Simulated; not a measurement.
# AlO4: from a guess to a relaxed structure, part 3 of 4

Where does this trial cell of AlO4 go when cell and atoms are let free?

DFT PBE, scalar-relativistic, plane waves, PAW.

**5. Spin check on a coarse mesh**

File input.yaml:

```yaml
crystal:
  lattice:
    - [3.5066868994, 0.0, 0.0]
    - [0.0, 3.5066868994, 0.0]
    - [0.0, 0.0, 3.5066868994]
  atoms:
    - { symbol: Al, position: [0.0, 0.0, 0.0] }
    - { symbol: O, position: [0.5, 0.5, 0.5], spin: 1.0 }
    - { symbol: O, position: [0.0, 0.5, 0.5], spin: 1.0 }
    - { symbol: O, position: [0.5, 0.0, 0.5], spin: 1.0 }
    - { symbol: O, position: [0.5, 0.5, 0.0], spin: 1.0 }
basis:
  ecutwfc: 420
kpoints:
  mp_grid: { grid: [6, 6, 6] }
hamiltonian:
  xc: pbe
scf:
  occupations: { method: gaussian, width: 0.1 }
  lower_state_search: "off"
output:
  forces: true
  stress: true
  eigenvalues: true
  populations: true
magnetization:
  spin_polarized: true
```

The run is started by

```sh
$ dft run input.yaml --threads 1 --pin off --max-ram 2560MiB --backend cpu --events-out ev --progress --plain --runs-dir out
```

Log (excerpt; [...] marks lines left out):

```text
[...]
SCF converged after 16 iterations
Magnetization: -0.0000 μB (13.5000 up, 13.5000 down)
Absolute magnetization: 0.0000 μB (∫|ρ↑−ρ↓|, with the PAW one-centre terms)
Spin contamination: 0.0000 ħ² per cell (⟨S²⟩ above its minimum at these occupations)
[...]
--- Löwdin populations: 5 sites ---
  site symbol       q [e]    m [muB]
     0     Al      1.8593     0.0000
     1      O      5.8379    -0.0000
     2      O      6.3913    -0.0000
     3      O      6.3913    -0.0000
     4      O      6.3913    -0.0000
  spilling = 0.004773 (of n_electrons = 27.000000)
```

It took 3.2 s on 1 thread of Intel Xeon at 2.70GHz, shared host; peak memory 0.31 GiB.

Site by site:

| atom | Löwdin electrons |
| --- | --- |
| Al1 | 1.86 |
| O2 | 5.84 |
| O3 | 6.39 |
| O4 | 6.39 |
| O5 | 6.39 |

The same cell is solved with trial moments on O. The largest site moment that stays is 0.00 μB and the cell's total 0.00 μB. The workflow keeps spin only above 0.25 μB on a site, so the next run goes without spin.

**6. Final relaxation**

The end of the coarse run is made exact in the group found at a tolerance of 0.06 Å and reduced to its primitive cell.

File input.yaml:

```yaml
crystal:
  lattice:
    - [3.5066868994, 0.0, 0.0]
    - [0.0, 3.5066868994, 0.0]
    - [0.0, 0.0, 3.5066868994]
  atoms:
    - { symbol: Al, position: [0.0, 0.0, 0.0] }
    - { symbol: O, position: [0.5, 0.5, 0.5] }
    - { symbol: O, position: [0.0, 0.5, 0.5] }
    - { symbol: O, position: [0.5, 0.0, 0.5] }
    - { symbol: O, position: [0.5, 0.5, 0.0] }
basis:
  ecutwfc: 420
kpoints:
  mp_grid: { grid: [10, 10, 10] }
hamiltonian:
  xc: pbe
scf:
  occupations: { method: gaussian, width: 0.1 }
output:
  forces: true
  stress: true
  eigenvalues: true
relax:
  adjacent_minimum: "off"
  f_tol: 0.01
  max_steps: 80
  cell: { stress_tol: 0.05 }
```

The run is started by

```sh
$ dft run input.yaml --threads 1 --pin off --max-ram 2560MiB --backend cpu --events-out ev --progress --plain --runs-dir out
```

Log:

```text
Warning: RAYON_NUM_THREADS=1 ignored (pool sized by the plan → 1); use --threads N
[... 9 set-up lines as earlier in the session ...]
Crystal: 5 atoms, lattice volume = 43.121 Å³
Basis set: ecut = 420 eV, 847 PW (Γ), exchange–correlation on 48×48×48 points (8 copies of the dense FFT grid, shifted against one another)
Bands: 19, of which v1, the nominal top of the filled ones, is band 14 counted from 1 (13 counted from 0)
[... 1 set-up line as earlier in the session ...]
Space group: Pm-3m (ITA 221), of the structure as read, at distance tolerance 3.5e-5 Å
k-points: 56 of 1000
[... 8 set-up lines as earlier in the session ...]
SCF iter   1: F=—  HF=-2795.002000 eV  |F-HF|=—  |Δ(HF+E_count)|=         —  Δρ=2.74e-2  dr2=2.36e-1  ethr=1.77e-3  ⟨swp⟩=5.0  Hψ=4940  notcnv=0
preconditioner: auto → none  [metal: Δε(μ)=0.015 eV  Ē_g=12.514 eV  σ=0.100 eV  W_gap=0.08  n_scr=6 (ndim 8)  ℏωp=29.4 eV  f_vac=0.000  D(μ)=3.07/eV (n_scr^D=32)  sad-step TF]
SCF iter   2: F=—  HF=-2794.976491 eV  |F-HF|=—  |Δ(HF+E_count)|=   2.55e-2  Δρ=1.88e-2  dr2=1.49e-1  ethr=8.74e-4  ⟨swp⟩=1.0  Hψ=1512  notcnv=0
SCF iter   3: F=—  HF=-2794.940233 eV  |F-HF|=—  |Δ(HF+E_count)|=   3.63e-2  Δρ=3.23e-3  dr2=7.08e-3  ethr=5.51e-4  ⟨swp⟩=2.0  Hψ=1150  notcnv=0  defer=3
SCF iter   4: F=—  HF=-2794.938806 eV  |F-HF|=—  |Δ(HF+E_count)|=   1.43e-3  Δρ=6.88e-4  dr2=1.74e-4  ethr=2.62e-5  ⟨swp⟩=1.0  Hψ=1478  notcnv=0  defer=1
SCF iter   5: F=—  HF=-2794.938777 eV  |F-HF|=—  |Δ(HF+E_count)|=   2.97e-5  Δρ=1.25e-4  dr2=6.56e-6  ethr=6.45e-7  ⟨swp⟩=2.8  Hψ=1801  notcnv=0  defer=1
SCF iter   6: F=—  HF=-2794.937776 eV  |F-HF|=—  |Δ(HF+E_count)|=   1.00e-3  Δρ=4.23e-5  dr2=1.67e-7  ethr=2.43e-8  ⟨swp⟩=2.1  Hψ=1755  notcnv=0  defer=1
SCF iter   7: F=-2794.937776 eV  HF=-2794.937776 eV  |F-HF|=1.34e-9  |Δ(HF+E_count)|=   1.91e-8  Δρ=1.02e-5  dr2=1.36e-8  ethr=3.70e-10  ⟨swp⟩=6.4  Hψ=4379  notcnv=0
SCF 1 converged in 7 iterations: F = -2794.937776 eV  dr2 = 1.36e-8
relax step   1: F+E_penalty+E_count = -2794.93777641 eV  Δ(F+E_penalty+E_count) = +0.000e0 eV  max|allowed force component| = 1.788e-29 eV/Å  Δτ_max = 0.0000 Å  P = +0.837 GPa  Ω = 43.121 Å³  (7 SCF iters, dr2 threshold 1.00e-7 eV, accepted)
Crystal: 5 atoms, lattice volume = 43.253 Å³
[... 2 set-up lines as earlier in the session ...]
iter 1 solved again at ethr=4.36e-7 eV; its pass at ethr=3.10e-3 eV (dr2=1.18e-4 eV) is discarded
SCF iter   1: F=—  HF=-2794.938241 eV  |F-HF|=—  |Δ(HF+E_count)|=         —  Δρ=5.53e-4  dr2=1.13e-4  ethr=4.36e-7  ⟨swp⟩=2.1  Hψ=5030  notcnv=0
preconditioner: auto → none  [metal: Δε(μ)=0.013 eV  Ē_g=12.481 eV  σ=0.100 eV  W_gap=0.07  n_scr=6 (ndim 8)  ℏωp=29.3 eV  f_vac=0.000  D(μ)=3.31/eV (n_scr^D=32)]
SCF iter   2: F=—  HF=-2794.937229 eV  |F-HF|=—  |Δ(HF+E_count)|=   1.01e-3  Δρ=2.38e-4  dr2=2.59e-5  ethr=4.18e-7  ⟨swp⟩=2.0  Hψ=1790  notcnv=0
SCF iter   3: F=—  HF=-2794.937225 eV  |F-HF|=—  |Δ(HF+E_count)|=   4.65e-6  Δρ=4.21e-5  dr2=7.88e-7  ethr=9.60e-8  ⟨swp⟩=1.9  Hψ=1479  notcnv=0
iter 4 did not close the SCF: its close was put off for the readings that it lacked (scf_convergence_deferred on its scf_iter line)
SCF iter   4: F=-2794.937225 eV  HF=-2794.937225 eV  |F-HF|=1.87e-9  |Δ(HF+E_count)|=   1.66e-7  Δρ=5.22e-6  dr2=4.77e-9  ethr=2.92e-9  ⟨swp⟩=1.9  Hψ=1585  notcnv=0
iter 5 did not close the SCF: its close was put off for the readings that it lacked (scf_convergence_deferred on its scf_iter line)
SCF iter   5: F=-2794.937225 eV  HF=-2794.937225 eV  |F-HF|=2.73e-12  |Δ(HF+E_count)|=  7.09e-10  Δρ=1.12e-6  dr2=1.47e-10  ethr=1.77e-11  ⟨swp⟩=2.4  Hψ=1696  notcnv=0
SCF iter   6: F=-2794.937225 eV  HF=-2794.937225 eV  |F-HF|=9.09e-13  |Δ(HF+E_count)|=  4.96e-11  Δρ=1.04e-7  dr2=3.48e-12  ethr=1.00e-12  ⟨swp⟩=1.0  Hψ=2531  notcnv=0
SCF 2 converged in 6 iterations: F = -2794.937225 eV  dr2 = 3.48e-12
relax step   2: F+E_penalty+E_count = -2794.93722456 eV  Δ(F+E_penalty+E_count) = +5.519e-4 eV  max|allowed force component| = 8.730e-30 eV/Å  Δτ_max = 0.0000 Å  P = +0.292 GPa  Ω = 43.253 Å³  energy of the carried Pulay correction = -1.017e-3 eV  (6 SCF iters, dr2 threshold 5.00e-7 eV, accepted)
Crystal: 5 atoms, lattice volume = 43.325 Å³
iter 1 solved again at ethr=1.20e-7 eV; its pass at ethr=3.10e-3 eV (dr2=3.25e-5 eV) is discarded
SCF iter   1: F=—  HF=-2794.937738 eV  |F-HF|=—  |Δ(HF+E_count)|=         —  Δρ=2.93e-4  dr2=3.11e-5  ethr=1.20e-7  ⟨swp⟩=2.2  Hψ=5115  notcnv=0
preconditioner: auto → none  [metal: Δε(μ)=0.013 eV  Ē_g=12.466 eV  σ=0.100 eV  W_gap=0.07  n_scr=6 (ndim 8)  ℏωp=29.3 eV  f_vac=0.000  D(μ)=3.32/eV (n_scr^D=32)]
SCF iter   2: F=—  HF=-2794.936744 eV  |F-HF|=—  |Δ(HF+E_count)|=   9.94e-4  Δρ=1.31e-4  dr2=7.93e-6  ethr=1.15e-7  ⟨swp⟩=2.7  Hψ=1854  notcnv=0
iter 3 did not close the SCF: its close was put off for the readings that it lacked (scf_convergence_deferred on its scf_iter line)
SCF iter   3: F=-2794.936742 eV  HF=-2794.936743 eV  |F-HF|=1.16e-7  |Δ(HF+E_count)|=   1.45e-6  Δρ=2.15e-5  dr2=1.62e-7  ethr=2.94e-8  ⟨swp⟩=2.0  Hψ=1587  notcnv=0
iter 4 did not close the SCF: its close was put off for the readings that it lacked (scf_convergence_deferred on its scf_iter line)
SCF iter   4: F=-2794.936743 eV  HF=-2794.936743 eV  |F-HF|=1.97e-9  |Δ(HF+E_count)|=   3.28e-8  Δρ=3.85e-6  dr2=3.21e-9  ethr=6.00e-10  ⟨swp⟩=1.3  Hψ=1235  notcnv=0
iter 5 did not close the SCF: its close was put off for the readings that it lacked (scf_convergence_deferred on its scf_iter line)
SCF iter   5: F=-2794.936743 eV  HF=-2794.936743 eV  |F-HF|=2.73e-12  |Δ(HF+E_count)|=  1.58e-10  Δρ=9.45e-7  dr2=1.10e-10  ethr=1.19e-11  ⟨swp⟩=2.4  Hψ=1641  notcnv=0
SCF iter   6: F=-2794.936743 eV  HF=-2794.936743 eV  |F-HF|=1.82e-12  |Δ(HF+E_count)|=  3.64e-11  Δρ=7.34e-8  dr2=7.73e-13  ethr=1.00e-12  ⟨swp⟩=1.0  Hψ=2552  notcnv=0
SCF 3 converged in 6 iterations: F = -2794.936743 eV  dr2 = 7.73e-13
relax step   3: F+E_penalty+E_count = -2794.93674257 eV  Δ(F+E_penalty+E_count) = +4.820e-4 eV  max|allowed force component| = 1.388e-29 eV/Å  Δτ_max = 0.0000 Å  P = +0.002 GPa  Ω = 43.325 Å³  energy of the carried Pulay correction = -1.565e-3 eV  (6 SCF iters, dr2 threshold 2.14e-7 eV, accepted)
[... 1 set-up line as earlier in the session ...]
iter 1 solved again at ethr=3.69e-8 eV; its pass at ethr=3.10e-3 eV (dr2=9.97e-6 eV) is discarded
SCF iter   1: F=—  HF=-2794.939417 eV  |F-HF|=—  |Δ(HF+E_count)|=         —  Δρ=6.51e-5  dr2=4.29e-7  ethr=3.69e-8  ⟨swp⟩=2.9  Hψ=7556  notcnv=0
preconditioner: auto → none  [metal: Δε(μ)=0.013 eV  Ē_g=12.467 eV  σ=0.100 eV  W_gap=0.07  n_scr=6 (ndim 8)  ℏωp=29.3 eV  f_vac=0.000  D(μ)=3.32/eV (n_scr^D=32)]
SCF iter   2: F=—  HF=-2794.938431 eV  |F-HF|=—  |Δ(HF+E_count)|=   9.86e-4  Δρ=3.30e-5  dr2=1.06e-7  ethr=1.59e-9  ⟨swp⟩=2.0  Hψ=1850  notcnv=0
SCF iter   3: F=—  HF=-2794.938431 eV  |F-HF|=—  |Δ(HF+E_count)|=   7.64e-8  Δρ=1.65e-5  dr2=2.19e-8  ethr=3.91e-10  ⟨swp⟩=1.0  Hψ=1064  notcnv=0
SCF iter   4: F=—  HF=-2794.938431 eV  |F-HF|=—  |Δ(HF+E_count)|=   2.95e-8  Δρ=4.83e-7  dr2=6.18e-11  ethr=8.10e-11  ⟨swp⟩=2.9  Hψ=1963  notcnv=0
iter 5 did not close the SCF: its close was put off for the readings that it lacked (scf_convergence_deferred on its scf_iter line)
SCF iter   5: F=-2794.938431 eV  HF=-2794.938431 eV  |F-HF|=4.55e-13  |Δ(HF+E_count)|=  4.55e-13  Δρ=1.01e-7  dr2=2.55e-12  ethr=1.00e-12  ⟨swp⟩=1.0  Hψ=1064  notcnv=0
SCF iter   6: F=-2794.938431 eV  HF=-2794.938431 eV  |F-HF|=4.55e-13  |Δ(HF+E_count)|=  4.55e-13  Δρ=1.94e-8  dr2=3.19e-14  ethr=1.00e-12  ⟨swp⟩=2.0  Hψ=2911  notcnv=0
SCF 4 converged in 6 iterations: F = -2794.938431 eV  dr2 = 3.19e-14
relax step   4: F+E_penalty+E_count = -2794.93843095 eV  Δ(F+E_penalty+E_count) = -1.688e-3 eV  max|allowed force component| = 1.735e-29 eV/Å  Δτ_max = 0.0000 Å  P = +0.073 GPa  Ω = 43.325 Å³  stress off target by 7.28e-2 GPa  SCF on the basis re-selected at this cell (its energy is not comparable with the rows above)  (6 SCF iters)
basis re-selected at this cell: Δ(F+E_penalty+E_count) = -1.688e-3 eV, ΔP = +0.071 GPa vs the last step (what re-selecting the basis moved, of the pressure what is left beyond the Pulay correction that the steps carried, after the strain that the cell walked since its last selection, with what the two solves' SCF thresholds leave and, on support functions, any second-order correction that the steps lacked; it is no measure of the basis error at this ecutwfc). This SCF's stress stands 7.28e-2 GPa from its target on what of the cell is left free (relax.cell.stress_tol is 5.00e-2 GPa) and its largest allowed force component is 1.74e-29 eV/Å (relax.f_tol is 1.00e-2 eV/Å): not within both, so this SCF does not close the relaxation
Crystal: 5 atoms, lattice volume = 43.343 Å³
iter 1 solved again at ethr=5.75e-9 eV; its pass at ethr=3.10e-3 eV (dr2=1.55e-6 eV) is discarded
SCF iter   1: F=—  HF=-2794.939285 eV  |F-HF|=—  |Δ(HF+E_count)|=         —  Δρ=7.23e-5  dr2=1.49e-6  ethr=5.75e-9  ⟨swp⟩=2.3  Hψ=5150  notcnv=0
preconditioner: auto → none  [metal: Δε(μ)=0.013 eV  Ē_g=12.463 eV  σ=0.100 eV  W_gap=0.07  n_scr=6 (ndim 8)  ℏωp=29.3 eV  f_vac=0.000  D(μ)=3.33/eV (n_scr^D=32)]
SCF iter   2: F=—  HF=-2794.938298 eV  |F-HF|=—  |Δ(HF+E_count)|=   9.87e-4  Δρ=4.02e-5  dr2=6.83e-7  ethr=5.53e-9  ⟨swp⟩=2.0  Hψ=1848  notcnv=0
SCF iter   3: F=—  HF=-2794.938298 eV  |F-HF|=—  |Δ(HF+E_count)|=   1.15e-7  Δρ=1.49e-5  dr2=3.93e-8  ethr=2.53e-9  ⟨swp⟩=2.7  Hψ=1749  notcnv=0
iter 4 did not close the SCF: its close was put off for the readings that it lacked (scf_convergence_deferred on its scf_iter line)
SCF iter   4: F=-2794.938298 eV  HF=-2794.938298 eV  |F-HF|=1.10e-10  |Δ(HF+E_count)|=   4.56e-9  Δρ=4.39e-6  dr2=2.24e-9  ethr=1.46e-10  ⟨swp⟩=2.8  Hψ=1856  notcnv=0
iter 5 did not close the SCF: its close was put off for the readings that it lacked (scf_convergence_deferred on its scf_iter line)
SCF iter   5: F=-2794.938298 eV  HF=-2794.938298 eV  |F-HF|=2.23e-11  |Δ(HF+E_count)|=  3.75e-10  Δρ=1.84e-6  dr2=4.46e-10  ethr=8.30e-12  ⟨swp⟩=2.1  Hψ=1762  notcnv=0
SCF iter   6: F=-2794.938298 eV  HF=-2794.938298 eV  |F-HF|=4.55e-13  |Δ(HF+E_count)|=  1.34e-10  Δρ=2.11e-7  dr2=6.12e-12  ethr=1.65e-12  ⟨swp⟩=1.0  Hψ=3124  notcnv=0
SCF 5 converged in 6 iterations: F = -2794.938298 eV  dr2 = 6.12e-12
relax step   5: F+E_penalty+E_count = -2794.93829760 eV  Δ(F+E_penalty+E_count) = +1.333e-4 eV  max|allowed force component| = 4.102e-29 eV/Å  Δτ_max = 0.0000 Å  P = +0.004 GPa  Ω = 43.343 Å³  energy of the carried Pulay correction = -1.376e-4 eV  (6 SCF iters, dr2 threshold 1.32e-8 eV, accepted)
iter 1 solved again at ethr=3.73e-8 eV; its pass at ethr=3.10e-3 eV (dr2=1.01e-5 eV) is discarded
SCF iter   1: F=—  HF=-2794.939381 eV  |F-HF|=—  |Δ(HF+E_count)|=         —  Δρ=3.32e-5  dr2=1.65e-7  ethr=3.73e-8  ⟨swp⟩=2.9  Hψ=7559  notcnv=0
SCF iter   2: F=—  HF=-2794.938395 eV  |F-HF|=—  |Δ(HF+E_count)|=   9.86e-4  Δρ=1.80e-5  dr2=5.57e-8  ethr=6.13e-10  ⟨swp⟩=2.4  Hψ=1878  notcnv=0
SCF iter   3: F=—  HF=-2794.938395 eV  |F-HF|=—  |Δ(HF+E_count)|=   1.57e-9  Δρ=1.15e-5  dr2=2.00e-8  ethr=2.06e-10  ⟨swp⟩=1.0  Hψ=1064  notcnv=0
SCF iter   4: F=—  HF=-2794.938395 eV  |F-HF|=—  |Δ(HF+E_count)|=   2.84e-9  Δρ=6.34e-6  dr2=5.67e-9  ethr=7.40e-11  ⟨swp⟩=1.0  Hψ=1064  notcnv=0
SCF iter   5: F=—  HF=-2794.938395 eV  |F-HF|=—  |Δ(HF+E_count)|=   1.56e-9  Δρ=2.84e-6  dr2=1.17e-9  ethr=2.10e-11  ⟨swp⟩=1.0  Hψ=1064  notcnv=0
SCF iter   6: F=—  HF=-2794.938395 eV  |F-HF|=—  |Δ(HF+E_count)|=  2.45e-10  Δρ=1.63e-6  dr2=3.93e-10  ethr=4.34e-12  ⟨swp⟩=1.0  Hψ=1064  notcnv=0
SCF iter   7: F=—  HF=-2794.938395 eV  |F-HF|=—  |Δ(HF+E_count)|=  8.91e-11  Δρ=7.73e-7  dr2=8.79e-11  ethr=1.46e-12  ⟨swp⟩=1.0  Hψ=1064  notcnv=0
SCF iter   8: F=-2794.938395 eV  HF=-2794.938395 eV  |F-HF|=4.55e-13  |Δ(HF+E_count)|=  2.32e-11  Δρ=2.25e-7  dr2=7.57e-12  ethr=1.00e-12  ⟨swp⟩=4.0  Hψ=3034  notcnv=0
SCF 6 converged in 8 iterations: F = -2794.938395 eV  dr2 = 7.57e-12
relax step   6: F+E_penalty+E_count = -2794.93839477 eV  Δ(F+E_penalty+E_count) = -9.717e-5 eV  max|allowed force component| = 2.593e-29 eV/Å  Δτ_max = 0.0000 Å  P = +0.005 GPa  Ω = 43.343 Å³  stress off target by 5.35e-3 GPa  SCF on the basis re-selected at this cell (its energy is not comparable with the rows above)  (8 SCF iters)
basis re-selected at this cell: Δ(F+E_penalty+E_count) = -9.717e-5 eV, ΔP = +0.002 GPa vs the last step (what re-selecting the basis moved, of the pressure what is left beyond the Pulay correction that the steps carried, after the strain that the cell walked since its last selection, with what the two solves' SCF thresholds leave and, on support functions, any second-order correction that the steps lacked; it is no measure of the basis error at this ecutwfc). This SCF's stress stands 5.35e-3 GPa from its target on what of the cell is left free (relax.cell.stress_tol is 5.00e-2 GPa) and its largest allowed force component is 2.59e-29 eV/Å (relax.f_tol is 1.00e-2 eV/Å): within both
SCF converged after 8 iterations
Free energy (F): -2794.938395 eV
Harris-Foulkes:  -2794.938395 eV  (|F-HF|=4.55e-13)
Internal energy: -2794.921767 eV  (E = F + TS)
E sigma→0 (E₀):  -2794.930081 eV
Entropy (-TS):   -0.016628 eV (-3.326 meV/atom)
Fermi energy:    8.149832 eV
--- Per-component energies (eV) ---
  E_band       = -5.661742
  E_kinetic    = 711.313868
  E_local      = -1431.329848  (includes V_loc(G=0)·N_el)
  E_nonlocal   = 200.109189
  E_hartree    = 527.216043
  E_xc         = -331.794319
  E_vxc        = -401.988696  (∫ρ·V_xc dr)
  E_paw        = -1092.178387  (= ΣΔE_a)
  E_vpaw       = -138.207468  (= ΣTr[D̂ρ^β])
  E_aug_tail   = 0.009065  (compensation charges beyond the density's cutoff)
  E_ewald      = -1378.267377
  E_smearing   = -0.016628  (= −TS)
  E_closure    = 0.000000  (closes the sum)
  Σ components = -2794.938395   (vs F -2794.938395, Δ=0.00e0)
--- Forces (eV/Å), atoms counted from 1 ---
  atom   1  Al     0.00000000     0.00000000     0.00000000
  atom   2  O     -0.00000000    -0.00000000    -0.00000000
  atom   3  O     -0.00000000    -0.00000000     0.00000000
  atom   4  O      0.00000000     0.00000000    -0.00000000
  atom   5  O      0.00000000    -0.00000000    -0.00000000
  max |Σ_I F_I| component: 5.13e-29 eV/Å
--- Stress (GPa, compression-positive) ---
        0.005353      -0.000000      -0.000000
       -0.000000       0.005353      -0.000000
       -0.000000      -0.000000       0.005353
  P = ⅓ Tr σ = 0.0054 GPa (0.054 kbar)
--- Band table (eV; the first three rows and the last of 56) ---
  k-point 0: bands = ["-15.5500", "-8.7608", "-8.7608", "-6.1273", "-1.2854", "-1.2854", "-1.2854", "5.6550", "5.6550", "5.6550", "6.2103", "6.2103", "6.2103", "7.1048", "12.3363", "12.3363", "12.3363", "17.1034", "17.1034"]
  k-point 1: bands = ["-15.4944", "-8.9175", "-8.7529", "-6.2796", "-1.2501", "-1.2501", "-0.8165", "5.1527", "5.6195", "5.6195", "6.1174", "6.1592", "6.1592", "7.7058", "12.0152", "12.3388", "12.3388", "16.4551", "17.3327"]
  k-point 2: bands = ["-15.3383", "-9.3607", "-8.7322", "-6.5191", "-1.1553", "-1.1553", "0.3177", "4.4449", "5.4771", "5.4771", "5.8835", "6.0771", "6.0771", "8.7461", "11.1078", "12.3452", "12.3452", "15.4947", "17.1872"]
  k-point 55: bands = ["-12.9489", "-10.2717", "-10.2717", "-10.2717", "1.8317", "1.8317", "1.8317", "5.6425", "5.6425", "5.6425", "6.5866", "6.5866", "7.4186", "7.6883", "7.6883", "7.6883", "7.7657", "16.9790", "16.9790"]
--- Relaxed structure (4 steps of the walk, 4 accepted, 2 SCFs on fresh bases) ---
  F+E_penalty+E_count = -2794.93839477 eV   max|allowed force component| = 2.593e-29 eV/Å   (the final SCF, on the basis selected at the relaxed cell)
  cell:  # Å, volume = 43.3426 Å³
    - [3.5126781220071983, 1.1986907726785138e-34, -1.1234591342258874e-34]
    - [1.1986907726785138e-34, 3.5126781220071983, 0.0]
    - [-1.1234591342258874e-34, 0.0, 3.5126781220071983]
  atoms:
    - { symbol: Al, position: [-8.009405790227571e-37, -8.581506203023528e-38, 7.651843031489191e-37] }
    - { symbol: O, position: [0.5000000000000001, 0.5000000000000001, 0.5000000000000001] }
    - { symbol: O, position: [-8.009405790196343e-37, 0.5000000000000001, 0.5000000000000001] }
    - { symbol: O, position: [0.5000000000000001, 1.2872259305615283e-37, 0.5000000000000001] }
    - { symbol: O, position: [0.5000000000000001, 0.5000000000000001, -5.220416273779758e-37] }
```

It took 13 s on 1 thread of Intel Xeon at 2.70GHz, shared host; peak memory 0.36 GiB.

Step by step:

```
step  E - E(step 1) (eV/cell)  largest force component (eV/Å)  pressure (GPa)  volume (Å³)
   1                   0.0000                          0.0000            0.84        43.12
   2                   0.0006                          0.0000            0.29        43.25
   3                   0.0010                          0.0000            0.00        43.32
   4                  -0.0007                          0.0000            0.07        43.32
   5                  -0.0005                          0.0000            0.00        43.34
   6                  -0.0006                          0.0000            0.01        43.34
```

Step 1 is the start. Steps 4, 6 each repeat the geometry before them on a plane-wave basis chosen anew, so the energy can jump there without any move.

|  | before | after | change |
| --- | --- | --- | --- |
| a (Å) | 3.507 | 3.513 | +0.2 % |
| b (Å) | 3.507 | 3.513 | +0.2 % |
| c (Å) | 3.507 | 3.513 | +0.2 % |
| volume (Å³/atom) | 8.62 | 8.67 | +0.5 % |
| shortest distance (Å) | 1.753 | 1.756 | +0.2 % |
| space group (0.01 Å) | Pm-3m | Pm-3m | same |

Forces and stress were held to the start's 48 operations: a distortion of lower symmetry was not tested.

**7. Variant: starting moments, ecutrho_ratio 8, chi_scale 0.3, spin_polarized true**

File input.yaml:

```yaml
crystal:
  lattice:
    - [3.512678122, 0.0, 0.0]
    - [0.0, 3.512678122, 0.0]
    - [0.0, 0.0, 3.512678122]
  atoms:
    - { symbol: Al, position: [0.0, 0.0, 0.0], spin: 2.0 }
    - { symbol: O, position: [0.5, 0.5, 0.5], spin: 1.0 }
    - { symbol: O, position: [0.0, 0.5, 0.5], spin: 2.0 }
    - { symbol: O, position: [0.5, 0.0, 0.5], spin: 1.0 }
    - { symbol: O, position: [0.5, 0.5, 0.0], spin: 3.0 }
basis:
  ecutwfc: 420
  ecutrho_ratio: 8
kpoints:
  mp_grid: { grid: [10, 10, 10] }
hamiltonian:
  xc: pbe
scf:
  occupations: { method: gaussian, width: 0.1 }
  initial_density: { chi_scale: 0.3 }
output:
  forces: true
  eigenvalues: true
  stress: true
magnetization:
  spin_polarized: true
```

The run is started by

```sh
$ dft run input.yaml --threads 1 --pin off --max-ram 2560MiB --backend cpu --events-out ev --progress --plain --runs-dir out
```

Log (excerpt; [...] marks lines left out):

```text
Warning: RAYON_NUM_THREADS=1 ignored (pool sized by the plan → 1); use --threads N
[...]
[... 4 set-up lines as earlier in the session ...]
[...]
Crystal: 5 atoms, lattice volume = 43.343 Å³
[...]
  atom   2  O      0.00000000     0.00000000     0.00000000
  atom   3  O      0.00000000     0.00000000     0.00000000
  atom   4  O      0.00000000     0.00000000     0.00000000
  atom   5  O     -0.00000000     0.00000000     0.00000000
[...]
--- Stress (GPa, compression-positive) ---
        0.166126       0.000000       0.000000
        0.000000       0.165755       0.000000
        0.000000       0.000000       0.165888
  P = ⅓ Tr σ = 0.1659 GPa (1.659 kbar)
--- Band table (eV; the first three rows and the last of 432) ---
[... band rows left out ...]
[...]
```

Wall time 37 s (1 thread of Intel Xeon at 2.70GHz, shared host); peak memory 0.61 GiB.

| run | ending | energy change | pressure (GPa) | gap (eV) | abs. moment (μB) | force (eV/Å) | cycles | time |
| --- | --- | --- | --- | --- | --- | --- | --- | --- |
| step 6 | converged | 0 | 0.0 | 0.00 | 0.00 | 0.00 | - | 13 s |
| variant | converged | -0.3 meV/atom | 0.2 | 0.00 | 0.30 | 0.00 | 27 | 37 s |

Changing the spin polarisation, numerical grids and start moves the energy by -0.3 meV/atom, and the absolute moment goes from 0.00 to 0.30 μB.

(Part 3 of 4 ends here.)
